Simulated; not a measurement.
# CuO: the cost of one run

Method: DFT PBE, scalar-relativistic, plane waves, PAW.

Spin polarisation is switched off on purpose; where the compound carries moments, volume, stiffness and gap are then not the real material's.

## 1. Starting point

It takes space group Cc (No. 9, monoclinic). Conventional cell: a = 4.689 Å, b = 3.427 Å, c = 5.132 Å, α = 90.00°, β = 99.65°, γ = 90.00°. Cu (site symmetry 1) is surrounded by 4 O at 1.91 to 2.02 Å. O (site symmetry 1) is surrounded by 4 Cu at 1.91 to 2.02 Å.

Structure file:

```xyz
4
Lattice="2.3447 -1.7134 0.0000 2.3447 1.7134 0.0000 -0.8606 0.0000 5.0594" Properties=species:S:1:pos:R:3 pbc="T T T"
Cu    1.1723    0.8457    0.0000
Cu    0.7420   -0.8457    2.5297
O     2.0724   -0.2841    1.2836
O     1.6421    0.2841    3.8133
```

## 2. Relaxing cell and atoms

Contents of input.yaml:

```yaml
crystal:
  lattice:
    - [2.34465, -1.7134, 0.0]
    - [2.34465, 1.7134, 0.0]
    - [-0.8605543552, 0.0, 5.0594363927]
  atoms:
    - { symbol: Cu, position: [0.0032, 0.4968, 0.0] }
    - { symbol: Cu, position: [0.4968, 0.0032, 0.5] }
    - { symbol: O, position: [0.5714, 0.4056, 0.2537] }
    - { symbol: O, position: [0.4056, 0.5714, 0.7537] }
basis:
  ecutwfc: 420
  ecutrho_ratio: 4
kpoints:
  mp_grid: { grid: [12, 12, 8] }
hamiltonian:
  xc: pbe
scf:
  occupations: { method: gaussian, width: 0.05 }
output:
  forces: true
  stress: true
  eigenvalues: true
relax:
  f_tol: 0.01
  max_steps: 60
  cell: { stress_tol: 0.04 }
```

Run with:

```console
> dft run input.yaml --threads 1 --pin off --max-ram 2560MiB --backend cpu --events-out ev --progress --plain --runs-dir out
```

**Question.** How long does this run take on 1 thread of Intel Xeon 6975P-C (Granite Rapids), shared host, and how much memory does it need?

About 6.8 min, with a peak of 0.64 GiB.
